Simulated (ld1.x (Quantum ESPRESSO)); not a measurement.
# Pa: generating and testing a TM potential, part 2 of 2

Aim: build the potential from the settings below, then test how well it stands in for the atom: other configurations, scattering, ghost states and the plane-wave cutoff that it needs.

ld1.x (Quantum ESPRESSO) 7.5; PBE, scalar-relativistic. Earlier steps stand in the parts before.

## Step 3: Configuration tests

Input file Pa.test.in:

```
 &input
   title='Pa', zed=91., rel=1, dft='PBE', iswitch=2,
   config='[Rn] 5f2 6d1 7s2 7p0'
 /
 &test
   file_pseudo='Pa.UPF', nconf=8,
   configts(1)='5f2 6d1 7s2 7p0',
   configts(2)='5f2 6d1 7s1 7p0',
   configts(3)='5f2 6d1 7s0 7p0',
   configts(4)='5f2 6d0 7s0 7p0',
   configts(5)='5f2 6d1 7s1 7p1',
   configts(6)='5f1 6d0 7s0 7p0',
   configts(7)='5f2 6d1.5 7s1.5 7p0',
   configts(8)='5f3 6d0 7s1 7p0'
 /
```

Launch:

```sh
$ ld1.x < Pa.test.in > Pa.test.out
```

Pa.test.out, the pseudopotential blocks, each with the warnings that came before it:

```text
     ---------------------- Testing the pseudopotential ----------------------

     Pa
     scalar relativistic calculation

     atomic number is 91.00   valence charge is  5.00
     dft =PBE   lsd =0 sic =0 latt =0  beta=0.20 tr2=1.0E-14
     mesh =1291 r(mesh) = 100.90107 xmin = -7.00 dx = 0.01250

     n l     nl             e AE (Ry)        e PS (Ry)    De AE-PS (Ry)
     4 3     5F   1( 2.00)       -0.17264       -0.17263       -0.00001
     3 2     6D   1( 1.00)       -0.17386       -0.17386        0.00000
     1 0     7S   1( 2.00)       -0.30586       -0.30586        0.00000
     2 1     7P   1( 0.00)       -0.08557       -0.08557       -0.00000

     eps = 1.1E-15  iter =  4

     Etot =  -54411.832581 Ry,  -27205.916291 Ha, -740310.696359 eV
     Etotps =   -25.201972 Ry,     -12.600986 Ha,    -342.890301 eV

     Ekin =      20.407984 Ry,      10.203992 Ha,     277.664769 eV
     Encl =     -19.455508 Ry,      -9.727754 Ha,    -264.705676 eV
     Ehrt =       7.838005 Ry,       3.919002 Ha,     106.641489 eV
     Ecxc =     -20.778163 Ry,     -10.389082 Ha,    -282.701314 eV
     (Ecc =     -16.494671 Ry,      -8.247336 Ha,    -224.421439 eV)
     Epseu=     -13.214290 Ry,      -6.607145 Ha,    -179.789570 eV

     ---------------------- End of pseudopotential test ----------------------

     BEWARE! Errors in PS-KS equations
     Warning: n=1, l=0 expected 0 nodes, found 1
     Warning: n=2, l=1 expected 0 nodes, found 2
     Warning: n=3, l=2 expected 0 nodes, found 1
     ---------------------- Testing the pseudopotential ----------------------

     Pa
     scalar relativistic calculation

     atomic number is 91.00   valence charge is  5.00
     dft =PBE   lsd =0 sic =0 latt =0  beta=0.20 tr2=1.0E-14
     mesh =1291 r(mesh) = 100.90107 xmin = -7.00 dx = 0.01250

     n l     nl             e AE (Ry)        e PS (Ry)    De AE-PS (Ry)
     4 3     5F   1( 2.00)       -0.60702       -0.64286        0.03584  !
     3 2     6D   1( 1.00)       -0.57425       -0.60834        0.03408  !
     1 0     7S   1( 1.00)       -0.67047       -0.79906        0.12859  !
     2 1     7P   1( 0.00)       -0.38894       -0.38894        0.00000

     eps = 8.4E-22  iter = 10

     Etot =  -54411.348346 Ry,  -27205.674173 Ha, -740304.108003 eV
     Etotps =   -19.187787 Ry,      -9.593894 Ha,    -261.063142 eV
     dEtot_ae =       0.484235 Ry
     dEtot_ps =       6.014185 Ry,   Delta E=      -5.529950 Ry

     Ekin =      -2.693116 Ry,      -1.346558 Ha,     -36.641704 eV
     Encl =       0.000000 Ry,       0.000000 Ha,       0.000000 eV
     Ehrt =       0.000000 Ry,       0.000000 Ha,       0.000000 eV
     Ecxc =     -16.494671 Ry,      -8.247336 Ha,    -224.421439 eV
     (Ecc =     -16.494671 Ry,      -8.247336 Ha,    -224.421439 eV)

     ---------------------- End of pseudopotential test ----------------------

     ---------------------- Testing the pseudopotential ----------------------

     Pa
     scalar relativistic calculation

     atomic number is 91.00   valence charge is  5.00
     dft =PBE   lsd =0 sic =0 latt =0  beta=0.20 tr2=1.0E-14
     mesh =1291 r(mesh) = 100.90107 xmin = -7.00 dx = 0.01250

     n l     nl             e AE (Ry)        e PS (Ry)    De AE-PS (Ry)
     4 3     5F   1( 2.00)       -1.10799       -1.10908        0.00109
     3 2     6D   1( 1.00)       -1.02887       -1.03518        0.00631  !
     1 0     7S   1( 0.00)       -1.07505       -1.19985        0.12480  !
     2 1     7P   1( 0.00)       -0.73429       -0.76999        0.03570  !

     eps = 6.0E-17  iter =  7

     Etot =  -54410.479229 Ry,  -27205.239614 Ha, -740292.283059 eV
     Etotps =   -23.843292 Ry,     -11.921646 Ha,    -324.404513 eV
     dEtot_ae =       1.353353 Ry
     dEtot_ps =       1.358680 Ry,   Delta E=      -0.005328 Ry

     Ekin =      20.913134 Ry,      10.456567 Ha,     284.537681 eV
     Encl =     -14.682745 Ry,      -7.341373 Ha,    -199.768924 eV
     Ehrt =       4.202199 Ry,       2.101100 Ha,      57.173833 eV
     Ecxc =     -20.172848 Ry,     -10.086424 Ha,    -274.465579 eV
     (Ecc =     -16.494671 Ry,      -8.247336 Ha,    -224.421439 eV)
     Epseu=     -14.103032 Ry,      -7.051516 Ha,    -191.881523 eV

     ---------------------- End of pseudopotential test ----------------------

     ---------------------- Testing the pseudopotential ----------------------

     Pa
     scalar relativistic calculation

     atomic number is 91.00   valence charge is  5.00
     dft =PBE   lsd =0 sic =0 latt =0  beta=0.20 tr2=1.0E-14
     mesh =1291 r(mesh) = 100.90107 xmin = -7.00 dx = 0.01250

     n l     nl             e AE (Ry)        e PS (Ry)    De AE-PS (Ry)
     4 3     5F   1( 2.00)       -1.78363       -1.82617        0.04254  !
     3 2     6D   1( 0.00)       -1.61067       -1.63835        0.02768  !
     1 0     7S   1( 0.00)       -1.57433       -1.92309        0.34876  !
     2 1     7P   1( 0.00)       -1.15509       -1.41255        0.25746  !

     eps = 1.0E-15  iter =  4

     Etot =  -54409.164568 Ry,  -27204.582284 Ha, -740274.396186 eV
     Etotps =   -22.512620 Ry,     -11.256310 Ha,    -306.299794 eV
     dEtot_ae =       2.668014 Ry
     dEtot_ps =       2.689353 Ry,   Delta E=      -0.021339 Ry

     Ekin =      20.140177 Ry,      10.070088 Ha,     274.021064 eV
     Encl =     -11.048730 Ry,      -5.524365 Ha,    -150.325628 eV
     Ehrt =       2.430015 Ry,       1.215008 Ha,      33.062045 eV
     Ecxc =     -19.541525 Ry,      -9.770763 Ha,    -265.875993 eV
     (Ecc =     -16.494671 Ry,      -8.247336 Ha,    -224.421439 eV)
     Epseu=     -14.492557 Ry,      -7.246278 Ha,    -197.181282 eV

     ---------------------- End of pseudopotential test ----------------------

     ---------------------- Testing the pseudopotential ----------------------

     Pa
     scalar relativistic calculation

     atomic number is 91.00   valence charge is  5.00
     dft =PBE   lsd =0 sic =0 latt =0  beta=0.20 tr2=1.0E-14
     mesh =1291 r(mesh) = 100.90107 xmin = -7.00 dx = 0.01250

     n l     nl             e AE (Ry)        e PS (Ry)    De AE-PS (Ry)
     4 3     5F   1( 2.00)       -0.26910       -0.27166        0.00256
     3 2     6D   1( 1.00)       -0.24932       -0.25050        0.00118
     1 0     7S   1( 1.00)       -0.36563       -0.36590        0.00027
     2 1     7P   1( 1.00)       -0.13156       -0.13084       -0.00072

     eps = 8.8E-16  iter =  9

     Etot =  -54411.605418 Ry,  -27205.802709 Ha, -740307.605648 eV
     Etotps =   -24.974076 Ry,     -12.487038 Ha,    -339.789620 eV
     dEtot_ae =       0.227163 Ry
     dEtot_ps =       0.227896 Ry,   Delta E=      -0.000733 Ry

     Ekin =      20.685093 Ry,      10.342547 Ha,     281.435031 eV
     Encl =     -18.932835 Ry,      -9.466417 Ha,    -257.594337 eV
     Ehrt =       7.427482 Ry,       3.713741 Ha,     101.056039 eV
     Ecxc =     -20.675902 Ry,     -10.337951 Ha,    -281.309975 eV
     (Ecc =     -16.494671 Ry,      -8.247336 Ha,    -224.421439 eV)
     Epseu=     -13.477915 Ry,      -6.738958 Ha,    -183.376377 eV

     ---------------------- End of pseudopotential test ----------------------

     ---------------------- Testing the pseudopotential ----------------------

     Pa
     scalar relativistic calculation

     atomic number is 91.00   valence charge is  5.00
     dft =PBE   lsd =0 sic =0 latt =0  beta=0.20 tr2=1.0E-14
     mesh =1291 r(mesh) = 100.90107 xmin = -7.00 dx = 0.01250

     n l     nl             e AE (Ry)        e PS (Ry)    De AE-PS (Ry)
     4 3     5F   1( 1.00)       -2.79094       -2.99051        0.19957  !
     3 2     6D   1( 0.00)       -2.36312       -2.45496        0.09184  !
     1 0     7S   1( 0.00)       -2.19348       -2.19348        0.00000
     2 1     7P   1( 0.00)       -1.68686       -1.68686        0.00000

     eps = 3.4E-17  iter =  5

     Etot =  -54406.883041 Ry,  -27203.441521 Ha, -740243.354437 eV
     Etotps =   -20.115878 Ry,     -10.057939 Ha,    -273.690456 eV
     dEtot_ae =       4.949540 Ry
     dEtot_ps =       5.086095 Ry,   Delta E=      -0.136555 Ry

     Ekin =      10.983389 Ry,       5.491694 Ha,     149.436614 eV
     Encl =      -5.673606 Ry,      -2.836803 Ha,     -77.193349 eV
     Ehrt =       0.649332 Ry,       0.324666 Ha,       8.834618 eV
     Ecxc =     -18.080250 Ry,      -9.040125 Ha,    -245.994327 eV
     (Ecc =     -16.494671 Ry,      -8.247336 Ha,    -224.421439 eV)
     Epseu=      -7.994743 Ry,      -3.997371 Ha,    -108.774013 eV

     ---------------------- End of pseudopotential test ----------------------

     ---------------------- Testing the pseudopotential ----------------------

     Pa
     scalar relativistic calculation

     atomic number is 91.00   valence charge is  5.00
     dft =PBE   lsd =0 sic =0 latt =0  beta=0.20 tr2=1.0E-14
     mesh =1291 r(mesh) = 100.90107 xmin = -7.00 dx = 0.01250

     n l     nl             e AE (Ry)        e PS (Ry)    De AE-PS (Ry)
     4 3     5F   1( 2.00)       -0.14272       -0.13372       -0.00900  !
     3 2     6D   1( 1.50)       -0.15634       -0.15487       -0.00148
     1 0     7S   1( 1.50)       -0.29334       -0.29351        0.00017
     2 1     7P   1( 0.00)       -0.08047       -0.08122        0.00074

     eps = 2.9E-16  iter =  7

     Etot =  -54411.765382 Ry,  -27205.882691 Ha, -740309.782067 eV
     Etotps =   -25.134246 Ry,     -12.567123 Ha,    -341.968839 eV
     dEtot_ae =       0.067199 Ry
     dEtot_ps =       0.067726 Ry,   Delta E=      -0.000527 Ry

     Ekin =      20.608981 Ry,      10.304490 Ha,     280.399471 eV
     Encl =     -19.657568 Ry,      -9.828784 Ha,    -267.454841 eV
     Ehrt =       7.956158 Ry,       3.978079 Ha,     108.249043 eV
     Ecxc =     -20.839474 Ry,     -10.419737 Ha,    -283.535494 eV
     (Ecc =     -16.494671 Ry,      -8.247336 Ha,    -224.421439 eV)
     Epseu=     -13.202342 Ry,      -6.601171 Ha,    -179.627017 eV

     ---------------------- End of pseudopotential test ----------------------

     BEWARE! Errors in PS-KS equations
     ---------------------- Testing the pseudopotential ----------------------

     Pa
     scalar relativistic calculation

     atomic number is 91.00   valence charge is  5.00
     dft =PBE   lsd =0 sic =0 latt =0  beta=0.20 tr2=1.0E-14
     mesh =1291 r(mesh) = 100.90107 xmin = -7.00 dx = 0.01250

     n l     nl             e AE (Ry)        e PS (Ry)    De AE-PS (Ry)
     4 3     5F   1( 3.00)       -0.42301       -0.85097        0.42797  !
     3 2     6D   1( 0.00)       -0.50770       -0.50770        0.00000
     1 0     7S   1( 1.00)       -0.63026       -1.24089        0.61062  !
     2 1     7P   1( 0.00)       -0.36827       -0.36827        0.00000

     eps = 3.6E-15  iter = 57

     Etot =  -54411.322640 Ry,  -27205.661320 Ha, -740303.758251 eV
     Etotps =   -25.071131 Ry,     -12.535566 Ha,    -341.110121 eV
     dEtot_ae =       0.509942 Ry
     dEtot_ps =       0.130841 Ry,   Delta E=       0.379101 Ry

     Ekin =      25.354056 Ry,      12.677028 Ha,     344.959499 eV
     Encl =     -15.798040 Ry,      -7.899020 Ha,    -214.943286 eV
     Ehrt =       4.904281 Ry,       2.452141 Ha,      66.726143 eV
     Ecxc =     -20.723571 Ry,     -10.361786 Ha,    -281.958553 eV
     (Ecc =     -16.494671 Ry,      -8.247336 Ha,    -224.421439 eV)
     Epseu=     -18.807856 Ry,      -9.403928 Ha,    -255.893923 eV

     ---------------------- End of pseudopotential test ----------------------
```

2 tests gave no usable energy difference (5f2 6d1 7s1 7p0; 5f3 6d0 7s1 7p0).

Excitation and ionisation energies from 5f2 6d1 7s2 7p0, with the error of the potential.

```csv
valence configuration,charge,ΔE all-electron (eV),error AE − PS (meV)
5f2 6d1 7s0 7p0,+2,18.413,-72
5f2 6d0 7s0 7p0,+3,36.300,-290
5f2 6d1 7s1 7p1,0,3.091,-10.0
5f1 6d0 7s0 7p0,+4,67.342,-1858
5f2 6d1.5 7s1.5 7p0,0,0.914,-7.2
```

## Step 4: Does it scatter like the atom?

Taken from the files of the generation run. The phase is arctan(r·u′/u) with u = r·R, unwrapped, with energies in Ry. A pole is an energy at which the radial function vanishes at the test radius. The pseudo phase is shifted by a multiple of π to meet the all-electron one at the reference energy. Levels narrower than the energy grid can be missing from the poles. The last column is the largest difference on the grid between −1 and +1 Ry.

| channel | radius (bohr) | reference (Ry) | poles AE | poles PS | window around the reference with phases within 0.05 rad (Ry) | largest difference near zero (rad) |
| --- | --- | --- | --- | --- | --- | --- |
| s | 4.57 | -0.31 | 0.17, 3.07 | -0.53, 0.18, 2.70 | -0.5 to 1.2 | 3.133 |
| p | 4.57 | -0.09 | -1.64, 0.91, 4.11 | 0.26, 1.11, 3.83 | -1.6 to 0.0 | 3.087 |
| d | 4.57 | -0.17 | 0.01, 2.17 | 0.01, 2.17 | below 3.4 | 0.021 |
| f | 4.57 | -0.17 | -0.15, 1.55, 4.19 | -0.15, 1.71, 4.91 | below 0.5 | 0.179 |

Phases (rad) along the scan:

```csv
E (Ry),s AE,s PS,f AE,f PS
-2.00,1.394,4.535,1.424,1.424
-1.52,1.355,4.496,1.405,1.406
-1.04,1.271,4.409,1.377,1.377
-0.56,0.825,3.840,1.323,1.323
-0.08,-1.407,-1.403,-1.805,-1.803
0.40,-1.652,-1.647,-2.212,-2.181
0.88,-1.823,-1.819,-4.229,-4.120
1.36,-2.630,-2.786,-4.651,-4.612
1.84,-4.395,-4.465,-4.789,-4.742
2.32,-4.606,-4.646,-4.982,-4.848
2.80,-4.683,-4.728,-6.900,-5.109
3.28,-4.733,-4.810,-7.688,-7.209
3.76,-4.781,-5.061,-7.801,-7.689
4.24,-4.852,-7.482,-7.859,-7.788
4.72,-5.059,-7.752,-7.909,-7.838
```

## Step 5: Plane-wave convergence, by spherical Bessel functions

A separate test, outside the generator: the pseudo-atom's Hamiltonian at the reference potential is diagonalised in spherical Bessel functions j_l(qr) that vanish at 20 bohr, with q² up to the cutoff.

All-electron valence levels (Ry): 7s -0.3059, 7p -0.0856, 6d -0.1739, 5f -0.1726. The lowest levels of each channel (Ry) by cutoff; the last column sums, over occupied levels, occupation times the distance from the level at 400 Ry. A positive value at high cutoff is not a bound level.

| cutoff (Ry) | s #1 | s #2 | p #1 | d #1 | f #1 | Σ f·Δε (mRy) |
| --- | --- | --- | --- | --- | --- | --- |
| 8 | -0.5141 | -0.3056 | -0.0855 | -0.1721 | 0.0922 | 532.0 |
| 12 | -0.5324 | -0.3058 | -0.0855 | -0.1738 | 0.0922 | 529.8 |
| 18 | -0.5325 | -0.3059 | -0.0855 | -0.1739 | 0.0921 | 529.6 |
| 25 | -0.5325 | -0.3059 | -0.0855 | -0.1739 | 0.0921 | 529.4 |
| 35 | -0.5325 | -0.3059 | -0.0855 | -0.1739 | 0.0916 | 528.5 |
| 50 | -0.5325 | -0.3059 | -0.0855 | -0.1739 | -0.0217 | 301.9 |
| 60 | -0.5325 | -0.3059 | -0.0855 | -0.1739 | -0.1202 | 104.8 |
| 80 | -0.5325 | -0.3059 | -0.0855 | -0.1739 | -0.1702 | 4.9 |
| 100 | -0.5325 | -0.3059 | -0.0855 | -0.1739 | -0.1726 | 0.2 |
| 120 | -0.5325 | -0.3059 | -0.0855 | -0.1739 | -0.1726 | 0.1 |
| 400 | -0.5325 | -0.3059 | -0.0855 | -0.1739 | -0.1726 | 0.0 |

The sum stays within 10 mRy from 80 Ry and within 1 mRy from 100 Ry. The sum leaves out empty levels, which can need more. Ghost test: ghost state, bound below the all-electron valence or empty levels of the same l: s at -7.2 eV.

## Step 6: Results

The summary covers parts 1 to 2.

```
                                                quantity                                              value
               cutoffs for 10 and 1 mRy, occupied levels                                   80 Ry and 100 Ry
                                            bound ghosts                                      s at -7.25 eV
                            largest test error (AE − PS)  -1858 meV, for 5f1 6d0 7s0 7p0 (2 tests unsolved)
largest phase difference near zero energy, channels read                                          3.133 rad
```

In words: A bound ghost (s) makes it unfit for use: electrons can fall into a state that the atom doesn't have. By total energies transferability is poor: the largest error is 1858 meV on 67.3 eV, for 5f1 6d0 7s0 7p0. That test lies far up in energy; among those under 40 eV, nearer to bonding, the largest error is 290 meV. Of the tests 2 gave no usable energy difference, which is a warning in itself. It counts as hard, with 80 Ry needed at the looser tolerance. The slowest occupied level is 5f: taken alone it needs 90 Ry to come within 1 mRy, against 10 Ry for 6d. Of the channels read, s scatters worst near zero energy, by up to 3.13 rad. A step near π is an extra or missing state, not a misfit of shape. The pseudo curves have poles with no partner nearby in the atom's: s at -0.53 Ry, p at 0.26 Ry. At positive energy that is a spurious or a displaced resonance. All of this concerns the isolated atom, not yet a solid.

Time and hardware: the run behind this needed 2.1 s on one thread of Arm Neoverse V2. The machine was shared with other jobs, which can slow a run.
